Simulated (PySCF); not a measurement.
# C4H8Se: runs on many settings, part 2 of 2

PySCF 2.14.0. Atoms count from 0.

## (4) Shielding tensors: LC-wPBE/pcSseg-1 in acetonitrile

Job settings and geometry (Å):

```
{"job": {"kind": "nmr", "xc": "LC-wPBE", "basis": "pcSseg-1", "solvent": "acetonitrile", "pop": true}, "charge": 0, "multiplicity": 1}
Se     2.465157     0.846368    -0.864387
C      1.260563    -0.397800     0.102618
C     -0.136085    -0.372972    -0.437910
C     -1.094301     0.676231     0.040398
C     -1.270900    -0.747249     0.470489
H      1.633913     2.008703    -0.648789
H      1.289514    -0.120614     1.157305
H      1.725632    -1.378130    -0.022102
H     -0.210953    -0.674684    -1.475641
H     -0.743516     1.386561     0.775048
H     -1.796316     1.092908    -0.665147
H     -1.036086    -1.004517     1.492361
H     -2.091012    -1.314319     0.058028
```

Method: GIAO LC-wPBE/pcSseg-1 NMR shielding, non-relativistic, IEF-PCM acetonitrile.

What it wrote:

```text
coarse grid: 47832 points
cycle   1  E = -2558.0372873873  dE = -1.664e-01  |g| = 7.532e-01  |ddm| = 3.187e+00
cycle   2  E = -2558.0634031797  dE = -2.612e-02  |g| = 3.823e-01  |ddm| = 3.742e-01
cycle   3  E = -2558.0716227528  dE = -8.220e-03  |g| = 7.394e-02  |ddm| = 1.762e-01
cycle   4  E = -2558.0722175472  dE = -5.948e-04  |g| = 1.050e-02  |ddm| = 5.680e-02
cycle   5  E = -2558.0722593329  dE = -4.179e-05  |g| = 2.930e-03  |ddm| = 2.383e-02
cycle   6  E = -2558.0722621745  dE = -2.842e-06  |g| = 9.572e-04  |ddm| = 5.783e-03
final grid: 100888 points
cycle   7  E = -2558.0722969063  dE = -4.551e-07  |g| = 9.465e-04  |ddm| = 2.693e-03
cycle   8  E = -2558.0722970298  dE = -1.236e-07  |g| = 7.244e-04  |ddm| = 1.425e-03
cycle   9  E = -2558.0722971392  dE = -1.094e-07  |g| = 9.570e-05  |ddm| = 5.556e-04
cycle  10  E = -2558.0722971445  dE = -5.309e-09  |g| = 5.226e-05  |ddm| = 2.577e-04
cycle  11  E = -2558.0722971459  dE = -1.332e-09  |g| = 3.775e-06  |ddm| = 1.740e-04
cycle  12  E = -2558.0722971459  dE = -1.955e-11  |g| = 1.685e-06  |ddm| = 1.221e-05
converged SCF energy = -2558.0722971459

GIAO shielding tensors (ppm)
atom      isotropic    diamagn.    paramagn.     s11        s22        s33       span
  0 Se    1863.597    2998.318   -1134.721   1472.679   1718.855   2399.257    926.578
  1 C      159.205     244.269     -85.064    136.003    159.097    182.515     46.512
  2 C      173.993     249.948     -75.956    139.971    165.740    216.267     76.296
  3 C      184.207     251.660     -67.453    152.739    182.742    217.141     64.402
  4 C      181.868     252.625     -70.757    155.596    179.719    210.289     54.693
  5 H       29.422      29.778      -0.356     19.550     27.185     41.530     21.981
  6 H       29.712      29.920      -0.208     22.208     30.891     36.038     13.830
  7 H       29.083      28.949       0.134     21.955     28.421     36.871     14.916
  8 H       30.628      31.559      -0.931     23.641     29.036     39.208     15.567
  9 H       31.577      31.616      -0.039     26.423     28.810     39.498     13.075
 10 H       31.145      30.842       0.304     25.769     26.031     41.636     15.866
 11 H       31.343      31.268       0.075     25.307     28.713     40.009     14.702
 12 H       31.033      30.561       0.472     25.056     26.159     41.885     16.829
```

Run time: 15 s. Hardware: 1 thread of Arm Neoverse V2, shared host; peak memory 0.81 GiB.

Key values: σ C1 159.2, C2 174.0, C3 183.0, Se0 1864, H6 29.40, H5 29.42 ppm (means over like atoms).

## (5) Excited states and response: PBE0/6-31G

Settings changed since step 4:

```diff
@@ -1,2 +1,2 @@
-{"job": {"kind": "nmr", "xc": "LC-wPBE", "basis": "pcSseg-1", "solvent": "acetonitrile", "pop": true}, "charge": 0, "multiplicity": 1}
+{"job": {"kind": "uv", "xc": "PBE0", "basis": "6-31G", "nstates": 1, "ntriplets": 2, "tda": true}, "charge": 0, "multiplicity": 1}
 Se     2.465157     0.846368    -0.864387
```

With the program's defaults for keys left out, this is: TDA PBE0/6-31G, vertical, gas phase, core orbitals frozen in the response.

What it wrote:

```text
coarse grid: 47832 points
cycle   1  E = -2557.8359610593  dE = -2.850e-01  |g| = 3.288e-01  |ddm| = 3.338e+00
cycle   2  E = -2557.8426309027  dE = -6.670e-03  |g| = 3.092e-01  |ddm| = 8.272e-01
cycle   3  E = -2557.8651009386  dE = -2.247e-02  |g| = 2.075e-02  |ddm| = 3.758e-01
cycle   4  E = -2557.8651890841  dE = -8.815e-05  |g| = 1.386e-02  |ddm| = 6.277e-02
cycle   5  E = -2557.8652412766  dE = -5.219e-05  |g| = 2.403e-03  |ddm| = 2.234e-02
cycle   6  E = -2557.8652422922  dE = -1.016e-06  |g| = 8.884e-04  |ddm| = 3.405e-03
final grid: 100888 points
cycle   7  E = -2557.8653001976  dE =  1.265e-07  |g| = 1.162e-03  |ddm| = 2.682e-03
cycle   8  E = -2557.8652998901  dE =  3.074e-07  |g| = 1.574e-03  |ddm| = 3.272e-03
cycle   9  E = -2557.8653005707  dE = -6.806e-07  |g| = 8.830e-05  |ddm| = 1.851e-03
cycle  10  E = -2557.8653005726  dE = -1.895e-09  |g| = 5.966e-06  |ddm| = 1.311e-04
cycle  11  E = -2557.8653005726  dE = -2.228e-11  |g| = 1.782e-06  |ddm| = 1.289e-05
converged SCF energy = -2557.8653005726

Static polarisability (au): isotropic 59.164, principal 47.816 54.851 74.825

Singlet excitations
state   eV       nm        f      main configurations
  1   5.3342    232.4   0.00092   H->L 0.99

Triplet excitations (Tamm-Dancoff, eV): 4.7424 5.9101
```

Wall time 3.9 s (1 thread of Arm Neoverse V2, shared host); peak memory 0.52 GiB.

The orbitals next to the gap, with their largest atomic shares:

| orbital | eV | atoms |
| --- | --- | --- |
| HOMO−3 | -9.41 | Se0 46 %, C4 12 %, C2 12 % |
| HOMO−2 | -8.51 | C3 44 %, C4 24 %, C2 15 % |
| HOMO−1 | -7.91 | Se0 29 %, C2 25 %, C4 20 % |
| HOMO | -6.32 | Se0 93 % |
| LUMO | 0.63 | Se0 52 %, C1 31 %, H5 10 % |
| LUMO+1 | 1.85 | Se0 46 %, H5 37 %, C1 11 % |
| LUMO+2 | 2.97 | H6 18 %, H11 18 %, H9 17 % |

Further results of this job:

| property | computed |
| --- | --- |
| dipole moment (D) | 2.11 |
| polarisability (Å³) | 8.77 |
| HOMO–LUMO gap (eV) | 6.95 |
| −ε(HOMO) (eV) | 6.32 |

## (6) Shielding tensors: wB97X/aug-pcSseg-1

Settings changed since step 5:

```diff
@@ -1,2 +1,2 @@
-{"job": {"kind": "uv", "xc": "PBE0", "basis": "6-31G", "nstates": 1, "ntriplets": 2, "tda": true}, "charge": 0, "multiplicity": 1}
+{"job": {"kind": "nmr", "xc": "wB97X", "basis": "aug-pcSseg-1", "pop": false, "scf": {"max_cycle": 53}}, "charge": 4, "multiplicity": 1}
 Se     2.465157     0.846368    -0.864387
```

With the program's defaults for keys left out, this is: GIAO wB97X/aug-pcSseg-1 NMR shielding, non-relativistic, gas phase.

What it wrote:

```text
final grid: 100888 points
cycle   1  E = -2555.3763828250  dE =  2.888e+00  |g| = 1.311e+00  |ddm| = 5.616e+00
cycle   2  E = -2555.6351472539  dE = -2.588e-01  |g| = 9.503e-01  |ddm| = 5.522e+00
cycle   3  E = -2555.7624533451  dE = -1.273e-01  |g| = 1.179e-01  |ddm| = 2.089e+00
cycle   4  E = -2555.7665967770  dE = -4.143e-03  |g| = 6.675e-02  |ddm| = 7.173e-01
cycle   5  E = -2555.7680325146  dE = -1.436e-03  |g| = 2.415e-02  |ddm| = 2.203e-01
cycle   6  E = -2555.7684425970  dE = -4.101e-04  |g| = 8.880e-03  |ddm| = 1.054e-01
cycle   7  E = -2555.7686497504  dE = -2.072e-04  |g| = 4.823e-03  |ddm| = 8.739e-02
cycle   8  E = -2555.7687169484  dE = -6.720e-05  |g| = 2.921e-03  |ddm| = 5.119e-02
cycle   9  E = -2555.7687448313  dE = -2.788e-05  |g| = 2.542e-03  |ddm| = 2.694e-02
cycle  10  E = -2555.7687614305  dE = -1.660e-05  |g| = 2.487e-03  |ddm| = 1.432e-02
cycle  11  E = -2555.7687615301  dE = -9.956e-08  |g| = 2.489e-03  |ddm| = 1.722e-04
cycle  12  E = -2555.7687620435  dE = -5.135e-07  |g| = 2.489e-03  |ddm| = 4.919e-04
cycle  13  E = -2555.7687619419  dE =  1.017e-07  |g| = 2.489e-03  |ddm| = 2.544e-04
cycle  14  E = -2555.7687600085  dE =  1.933e-06  |g| = 2.479e-03  |ddm| = 1.649e-03
cycle  15  E = -2555.7687392752  dE =  2.073e-05  |g| = 2.366e-03  |ddm| = 1.854e-02
cycle  16  E = -2555.7686570960  dE =  8.218e-05  |g| = 1.874e-03  |ddm| = 8.953e-02
cycle  17  E = -2555.7686214743  dE =  3.562e-05  |g| = 1.307e-03  |ddm| = 7.502e-02
cycle  18  E = -2555.7686249539  dE = -3.480e-06  |g| = 1.194e-03  |ddm| = 2.557e-02
cycle  19  E = -2555.7686226873  dE =  2.267e-06  |g| = 8.276e-04  |ddm| = 1.860e-02
cycle  20  E = -2555.7686249231  dE = -2.236e-06  |g| = 4.292e-04  |ddm| = 3.156e-02
cycle  21  E = -2555.7686255463  dE = -6.233e-07  |g| = 2.761e-04  |ddm| = 1.020e-02
cycle  22  E = -2555.7686259465  dE = -4.001e-07  |g| = 1.170e-04  |ddm| = 6.524e-03
cycle  23  E = -2555.7686259615  dE = -1.507e-08  |g| = 8.287e-05  |ddm| = 3.705e-03
cycle  24  E = -2555.7686259745  dE = -1.290e-08  |g| = 4.151e-05  |ddm| = 1.252e-03
cycle  25  E = -2555.7686259737  dE =  7.572e-10  |g| = 1.849e-05  |ddm| = 6.650e-04
converged SCF energy = -2555.7686259737

GIAO shielding tensors (ppm)
atom      isotropic    diamagn.    paramagn.     s11        s22        s33       span
  0 Se   -8202.505    2995.051  -11197.556 -21769.708  -4369.116   1531.310  23301.018
  1 C       13.539     278.729    -265.190   -490.446    196.708    334.354    824.800
  2 C       89.187     239.357    -150.170  -1712.966    497.210   1483.317   3196.283
  3 C    -5928.678     245.877   -6174.555 -20631.620    909.811   1935.774  22567.394
  4 C    -8026.541     250.703   -8277.243 -26334.960    372.002   1883.336  28218.296
  5 H       -5.543      20.478     -26.021    -49.621     12.042     20.950     70.570
  6 H       66.190      24.453      41.737     20.641     45.602    132.327    111.687
  7 H       25.602      23.159       2.443     -1.734     14.640     63.899     65.634
  8 H       86.565      32.754      53.811     12.502     68.765    178.429    165.927
  9 H      -31.752      24.576     -56.328   -313.731     21.056    197.419    511.150
 10 H      -13.532      24.493     -38.025   -269.636     17.052    211.987    481.623
 11 H       -1.968      25.485     -27.454   -325.575     18.286    301.383    626.958
 12 H      -28.703      23.242     -51.945   -365.996     13.389    266.496    632.492
```

Run time: 44 s. Hardware: 1 thread of Arm Neoverse V2, shared host; peak memory 1.1 GiB.

The run ended normally, but its values are not to be used for the molecule: the charge was changed to 4, at the geometry of the original. Its HOMO lies at -33.78 eV, against -7.42 eV in step 3 (WP04/6-31G), a different level, so the two don't compare directly.

## (7) Run by run: NMR shifts

Isotropic shieldings (ppm) of some atoms, chosen among heavy atoms and hydrogens apart, means over like atoms, with basis size and wall time:

| run | C1 | C2 | C3 | H6 | H5 | H10 | Se0 | functions | time |
| --- | --- | --- | --- | --- | --- | --- | --- | --- | --- |
| WP04/6-31G in chloroform | 152.9 | 170.8 | 181.0 | 30.79 | 32.27 | 32.49 | 1862 | 79 | 11 s |
| LC-wPBE/pcSseg-1 in acetonitrile | 159.2 | 174.0 | 183.0 | 29.40 | 29.42 | 31.09 | 1864 | 149 | 15 s |

## (8) What came out

This closing draws on all 2 parts.

| quantity | value |
| --- | --- |
| largest coupling of the table (LDA/6-31G*) | 1J(C,H) C2–H8, 147.9 Hz |
| shieldings of C, H (WP04/6-31G, chloroform, a mean where the table joins atoms) | C1 152.9, C2 170.8, C3 181.0, H6 30.8, H8 31.9, H5 32.3, H10 32.5, H9 32.8 ppm and more |
| lowest singlet (PBE0/6-31G) | 5.33 eV (232 nm), f = 0.001 |
| lowest triplet | 4.74 eV |
| range of the shielding of C1 | 152.9 to 159.2 ppm |
| property runs in this session | 5, of which 0 failed and 1 gave unsound results |

**Reading.** Single values in the summary come from the first run of each kind that ended normally (LDA/6-31G*; WP04/6-31G; PBE0/6-31G), which need not be the best level. Of the pairs tabulated at LDA/6-31G*, C2–H8 couples most strongly (147.9 Hz; Fermi contact 146.2 Hz). Couplings across rotatable bonds belong to this one conformer; where others are populated, the observed values are averages, and the simulated multiplets take (2 J gauche + J anti)/3 across rotating chain bonds. At WP04/6-31G: Shielding is most anisotropic at Se0 (span 745 ppm, paramagnetic term -1135 ppm). The first singlet state (HOMO→LUMO 0.99) lies at 5.33 eV and is dark. The lowest triplet lies 0.59 eV below the lowest singlet. In ppm, C1 moves most: its shielding spreads over 6.3 ppm, from 152.9 (WP04/6-31G in chloroform) to 159.2 (LC-wPBE/pcSseg-1 in acetonitrile). Spin-orbit coupling is left out, which matters for shieldings and couplings at and beside the heavy atoms. Couplings from bases without tight functions are rough.
